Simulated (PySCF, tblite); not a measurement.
# C₂H₇GeNO: geometry, infrared bands, NMR shifts and spin-spin couplings

Aim: predict the infrared bands, NMR shifts and spin-spin couplings of C₂H₇GeNO (`C[N]([GeH3])C=O`).

The runs use tblite 0.8.0 and PySCF 2.14.0, with density-fitted response routines of our own; the level of theory stands in each step. All values are computed, except where a source is named. Atoms count from 0, in the outputs and in this text.

## Step 1: Starting geometry

12 atoms, charge 0, multiplicity 1; geometry from: force field or distance geometry start.

Bonds of the start (Å): C0–N1 1.46, N1–Ge2 1.90, N1–C3 1.43, C3–O4 1.26, C0–H5 1.10, C0–H6 1.12, C0–H7 1.09, Ge2–H8 1.55, Ge2–H9 1.54, Ge2–H10 1.53, C3–H11 1.09.

## Step 2: Geometry optimisation with GFN2-xTB

What the job is given:

```
{"job": {"kind": "relax", "xc": "GFN2-xTB", "basis": "xTB"}, "charge": 0, "multiplicity": 1}
C     -1.163400    -0.955500    -0.016500
N     -0.234100     0.173600    -0.052600
Ge     1.620300    -0.158200     0.182000
C     -0.726900     1.500100    -0.246500
O      0.065100     2.477500    -0.258300
H     -0.561500    -1.836600    -0.266100
H     -1.550800    -1.062900     1.032500
H     -1.970500    -0.842500    -0.737200
H      1.793000    -1.534300     0.875700
H      2.244000    -0.309300    -1.223100
H      2.290800     0.911900     1.045000
H     -1.804700     1.635400    -0.360900
```

On the command line:

```
$ OMP_NUM_THREADS=1 python probes_run.py task.json out
```

The driver reads the jobs from task.json and runs them one after another.

The program printed:

```text
step      E/eV     max force
  0    -455.93432    3.664
  1    -456.12545    3.283
  2    -456.19918    0.930
  3    -456.23566    0.703
  4    -456.28176    0.700
  5    -456.30473    0.565
  6    -456.33085    0.345
  7    -456.34575    0.307
  8    -456.36271    0.323
  9    -456.37334    0.297
 10    -456.38255    0.275
 11    -456.39007    0.283
 12    -456.39699    0.260
 13    -456.40157    0.185
 14    -456.40467    0.176
 15    -456.40815    0.181
 16    -456.41301    0.293
 17    -456.41916    0.320
 18    -456.42536    0.214
 19    -456.43014    0.226
 20    -456.43381    0.196
 21    -456.43783    0.227
 22    -456.44205    0.209
 23    -456.44563    0.195
 24    -456.44845    0.141
 25    -456.45062    0.123
 26    -456.45274    0.126
 27    -456.45564    0.186
 28    -456.45926    0.243
 29    -456.46288    0.225
 30    -456.46607    0.151
 31    -456.46877    0.130
 32    -456.47127    0.177
 33    -456.47457    0.222
 34    -456.47841    0.202
 35    -456.48180    0.161
 36    -456.48438    0.181
 37    -456.48679    0.176
 38    -456.48983    0.171
 39    -456.49307    0.175
 40    -456.49525    0.134
 41    -456.49631    0.100
 42    -456.49715    0.100
 43    -456.49805    0.112
 44    -456.50019    0.110
 45    -456.50116    0.097
 46    -456.50205    0.076
 47    -456.50262    0.060
 48    -456.50315    0.052
 49    -456.50346    0.045
 50    -456.50362    0.039
 51    -456.50370    0.023
 52    -456.50376    0.020
 53    -456.50380    0.018
 54    -456.50385    0.024
 55    -456.50390    0.025
 56    -456.50400    0.029
 57    -456.50411    0.029
 58    -456.50420    0.017
 59    -456.50424    0.011
 60    -456.50426    0.011
 61    -456.50427    0.011
 62    -456.50430    0.012
 63    -456.50433    0.015
 64    -456.50435    0.018
 65    -456.50438    0.020
 66    -456.50442    0.019
 67    -456.50446    0.018
 68    -456.50450    0.017
 69    -456.50452    0.013
 70    -456.50455    0.015
 71    -456.50459    0.018
 72    -456.50467    0.021
 73    -456.50477    0.026
 74    -456.50486    0.029
 75    -456.50492    0.027
 76    -456.50497    0.027
 77    -456.50505    0.026
 78    -456.50520    0.031
 79    -456.50549    0.052
 80    -456.50584    0.063
 81    -456.50624    0.050
 82    -456.50668    0.043
 83    -456.50637    0.140
 84    -456.50704    0.036
 85    -456.50717    0.023
 86    -456.50745    0.030
 87    -456.50758    0.035
 88    -456.50792    0.047
 89    -456.50833    0.037
 90    -456.50861    0.040
 91    -456.50837    0.086
 92    -456.50876    0.018
 93    -456.50877    0.016
 94    -456.50881    0.014
 95    -456.50884    0.024
 96    -456.50890    0.034
 97    -456.50898    0.033
 98    -456.50903    0.017
 99    -456.50904    0.004
```

Hardware: 1 thread of Arm Neoverse N1, shared host.

The steps of the relaxation: (not every step is listed)

```
step  energy from step 0 (eV)  largest force (eV/Å)
   0                   0.0000                3.6638
   1                  -0.1911                3.2828
   2                  -0.2649                0.9301
   3                  -0.3013                0.7035
   4                  -0.3474                0.6996
   5                  -0.3704                0.5652
   6                  -0.3965                0.3452
   7                  -0.4114                0.3070
   8                  -0.4284                0.3230
  16                  -0.4787                0.2932
  24                  -0.5141                0.1411
  32                  -0.5369                0.1767
  40                  -0.5609                0.1335
  48                  -0.5688                0.0517
  56                  -0.5697                0.0289
  64                  -0.5700                0.0177
  72                  -0.5703                0.0215
  80                  -0.5715                0.0632
  88                  -0.5736                0.0468
  94                  -0.5745                0.0139
  95                  -0.5745                0.0235
  96                  -0.5746                0.0340
  97                  -0.5747                0.0333
  98                  -0.5747                0.0171
  99                  -0.5747                0.0045
```

Distances of close pairs at the start and the end, largest changes first:

```
   bond  before (Å)  after (Å)  change (Å)
  N1–C3       1.428      1.327      -0.101
 Ge2–H9       1.545      1.488      -0.057
 Ge2–H8       1.551      1.507      -0.043
Ge2–H10       1.530      1.488      -0.041
  C3–O4       1.258      1.220      -0.038
  C0–H6       1.123      1.093      -0.031
  C0–N1       1.463      1.443      -0.020
 N1–Ge2       1.898      1.881      -0.017
```

The end geometry stands in the next job.

## Step 3: Infrared spectrum with GFN2-xTB

What the job is given:

```
{"job": {"kind": "ir", "xc": "GFN2-xTB", "basis": "xTB"}, "charge": 0, "multiplicity": 1}
C     -1.235772    -0.972843     0.092589
N     -0.241225     0.065554    -0.026774
Ge     1.632764    -0.039298     0.095645
C     -0.550567     1.335454    -0.258375
O      0.337982     2.165883    -0.349270
H     -0.725861    -1.914512     0.289647
H     -1.922929    -0.765431     0.916516
H     -1.813408    -1.070799    -0.829749
H      1.812316    -1.513275     0.355434
H      2.231111     0.350112    -1.209629
H      2.093007     0.767844     1.257957
H     -1.616220     1.590625    -0.360017
```

The program printed:

```text
mode    cm-1     km/mol
  1      74.0      0.00
  2     178.1     32.77
  3     200.6      0.06
  4     261.4     14.43
  5     263.0      1.88
  6     294.6     15.73
  7     455.6     17.97
  8     564.6    136.98
  9     571.6     74.87
 10     670.5      6.76
 11     745.0    248.80
 12     806.0     91.47
 13     826.9    140.87
 14     937.2      5.77
 15    1039.7     55.46
 16    1102.7      0.37
 17    1182.9     45.99
 18    1301.3     14.75
 19    1391.6     46.65
 20    1425.5     47.30
 21    1471.0      6.52
 22    1483.6     12.19
 23    1679.0    514.02
 24    1952.9    219.34
 25    2070.7    286.06
 26    2110.6    395.45
 27    2833.0    151.76
 28    2955.7     32.69
 29    2970.3     41.28
 30    3014.5     11.04
```

The strongest bands and the atoms that carry them (share of the mass-weighted mode):

```
cm⁻¹  km/mol                       atoms
 565   137.0  H9 38 %, H10 36 %, H8 11 %
 745   248.8  H8 41 %, H10 27 %, H9 26 %
 827   140.9  H8 55 %, H10 22 %, H9 21 %
1679   514.0            C3 63 %, O4 32 %
1953   219.3                     H8 86 %
2071   286.1  H10 45 %, H9 41 %, H8 13 %
2111   395.4           H9 52 %, H10 47 %
2833   151.8                    H11 94 %
```

## Step 4: Nuclear shieldings: PBE0/pcSseg-1

The job, as its differences from that of step 3:

```diff
@@ -1,2 +1,2 @@
-{"job": {"kind": "ir", "xc": "GFN2-xTB", "basis": "xTB"}, "charge": 0, "multiplicity": 1}
+{"job": {"kind": "nmr", "xc": "PBE0", "basis": "pcSseg-1"}, "charge": 0, "multiplicity": 1}
 C     -1.235772    -0.972843     0.092589
```

With the program's defaults for keys left out, this is: GIAO PBE0/pcSseg-1 NMR shielding, non-relativistic, gas phase.

The program printed:

```text
coarse grid: 45384 points
cycle   1  E = -2286.5052789627  dE =  2.819e-02  |g| = 1.141e+00  |ddm| = 3.128e+00
cycle   2  E = -2285.9814777970  dE =  5.238e-01  |g| = 1.933e+00  |ddm| = 2.144e+00
cycle   3  E = -2286.6206187896  dE = -6.391e-01  |g| = 4.816e-01  |ddm| = 1.819e+00
cycle   4  E = -2286.6603734847  dE = -3.975e-02  |g| = 1.095e-01  |ddm| = 3.464e-01
cycle   5  E = -2286.6618914821  dE = -1.518e-03  |g| = 4.822e-02  |ddm| = 8.857e-02
cycle   6  E = -2286.6623332799  dE = -4.418e-04  |g| = 8.838e-03  |ddm| = 3.370e-02
cycle   7  E = -2286.6623460575  dE = -1.278e-05  |g| = 1.395e-03  |ddm| = 7.074e-03
cycle   8  E = -2286.6623464703  dE = -4.129e-07  |g| = 3.433e-04  |ddm| = 1.635e-03
final grid: 95264 points
cycle   9  E = -2286.6623669059  dE = -1.109e-08  |g| = 6.060e-04  |ddm| = 1.631e-03
cycle  10  E = -2286.6623666593  dE =  2.466e-07  |g| = 1.275e-03  |ddm| = 1.275e-03
cycle  11  E = -2286.6623669814  dE = -3.221e-07  |g| = 1.041e-04  |ddm| = 8.763e-04
cycle  12  E = -2286.6623669833  dE = -1.926e-09  |g| = 1.422e-05  |ddm| = 7.285e-05
cycle  13  E = -2286.6623669834  dE = -3.138e-11  |g| = 6.530e-06  |ddm| = 1.275e-05
converged SCF energy = -2286.6623669834

GIAO shielding tensors (ppm)
atom      isotropic    diamagn.    paramagn.     s11        s22        s33       span
  0 C      155.806     244.057     -88.251    136.538    141.974    188.906     52.368
  1 N      144.193     334.189    -189.996     29.411    152.263    250.906    221.496
  2 Ge    1485.016    2756.685   -1271.669   1397.289   1421.612   1636.146    238.856
  3 C       13.634     248.338    -234.704    -62.791     15.185     88.508    151.299
  4 O     -108.802     402.335    -511.137   -371.573   -205.285    250.453    622.026
  5 H       28.837      30.009      -1.172     23.601     28.675     34.234     10.633
  6 H       28.472      29.282      -0.809     23.826     26.264     35.327     11.502
  7 H       28.481      29.276      -0.794     23.814     26.263     35.367     11.553
  8 H       27.697      30.017      -2.321     21.296     23.670     38.124     16.828
  9 H       26.962      29.437      -2.475     20.396     22.029     38.461     18.066
 10 H       26.960      29.435      -2.475     20.395     22.031     38.453     18.057
 11 H       23.326      29.046      -5.720     20.245     23.102     26.632      6.387
```

It took 35 s on 1 thread of Arm Neoverse N1, shared host; peak memory 0.79 GiB.

Shifts follow as δ = σ(reference) − σ, with reference shieldings (ppm) from runs at the same level and on the same kind of geometry: 1H TMS 31.72, 13C TMS 186.9, 15N NH3 267.7, 17O H2O 336.1, 73Ge GeMe4 1331. The references are single molecules in the gas phase, so shifts against H2O, NH3, PH3, H3PO4 or CFCl3 are not on the usual liquid scales and can be off by tens of ppm. Atoms listed in one row are averaged.

```
      atoms                              environment  σ (ppm)  δ (ppm)
         C3                    amide carbonyl carbon     13.6    173.3
         C0                methyl carbon bonded to N    155.8     31.1
        H11     hydrogen on an amide carbonyl carbon    23.33     8.39
H8, H9, H10      hydrogen on a germanium bonded to N    27.21     4.51
 H5, H6, H7  hydrogen on a methyl carbon bonded to N    28.60     3.12
         N1                      amide-type nitrogen    144.2    123.5
        Ge2               germanium bonded to N, 3 H     1485     -154
         O4               amide-type carbonyl oxygen   -108.8    444.9
```

The run also stored atomic charges by several schemes (e):

```
atoms  Mulliken    IAO  Hirshfeld  ESP fit
   C0     -0.04  -0.31      -0.06    -0.43
   N1     -0.84  -0.40      -0.14    -0.11
  Ge2      0.48   0.62       0.35     0.35
   C3      0.47   0.30       0.12     0.34
   O4     -0.47  -0.50      -0.27    -0.51
```

Mayer bond orders: C0–N1 0.92, N1–Ge2 0.67, N1–C3 1.20, C3–O4 1.76.

The fields below are evaluated on a grid from the run's orbitals.

Frontier orbitals at PBE0/pcSseg-1, with the share of their density that lies nearest to each atom:

```
orbital  energy (eV)                    lies on
   HOMO        -7.36           N1 47 %; O4 30 %
   LUMO         0.32  C3 37 %; O4 23 %; N1 12 %
```

ELF in a plane through or near 8 of the atoms.

Ten even steps from '0' (0.00) to '9' (1.00):
```
0000000000000000000000000000
0000000000000000000000000000
0000000001233000000000000000
0000000024676200276200000000
0000000047898304899920000000
0000000268745649999940000000
0000000178857337999810000000
0000000036765234652000000000
0000001111102787400000000000
0000013311136453744431000000
0000123156616747822653000000
0000012165613656566352000000
0000002221243005998620000000
0000002599998008999920000000
0000004899999107999930000000
0000003899999101598600000000
0000001489997000000000000000
0000000012210000000000000000
0000000000000000000000000000
0000000000000000000000000000
```
The map spans 9.7 Å across and 9.2 Å up, centred on the molecule. Atoms in the plane (x, y in Å): C0 (1.5, -0.6), N1 (0.2, 0.1), Ge2 (-1.6, -0.5), C3 (0.1, 1.5), O4 (-0.9, 2.0), H5 (1.2, -1.7), H8 (-1.3, -2.0), H11 (1.1, 2.0).

log10 of the density (e/Å³) in the same plane.

Ten even steps from '0' (-4.0) to '9' (2.2):
```
0000000000000000000000000000
0000000001111100000000000000
0000000123333322222100000000
0000001234454433333211000000
0000002345666545544321000000
0000113456787666665432100000
0000123456777776665432100000
0011223445666786654432110000
0012334455555676654443221000
0122345566656797665554321000
0122345689866777666655331100
0122345689966666688655331100
0012334566655445666654321000
0011234456665445666543210000
0001223456655434555433110000
0000123344544333333321000000
0000112233333222222110000000
0000001122222111110000000000
0000000001110000000000000000
0000000000000000000000000000
```
The map spans 9.7 Å across and 9.2 Å up, centred on the molecule. Atoms in the plane (x, y in Å): C0 (1.5, -0.6), N1 (0.2, 0.1), Ge2 (-1.6, -0.5), C3 (0.1, 1.5), O4 (-0.9, 2.0), H5 (1.2, -1.7), H8 (-1.3, -2.0), H11 (1.1, 2.0).

On the surface of density 0.002 e/bohr³ the electrostatic potential runs from -1.95 V near O4 to 1.11 V near H10.

(Part 1 of 2 ends here.)
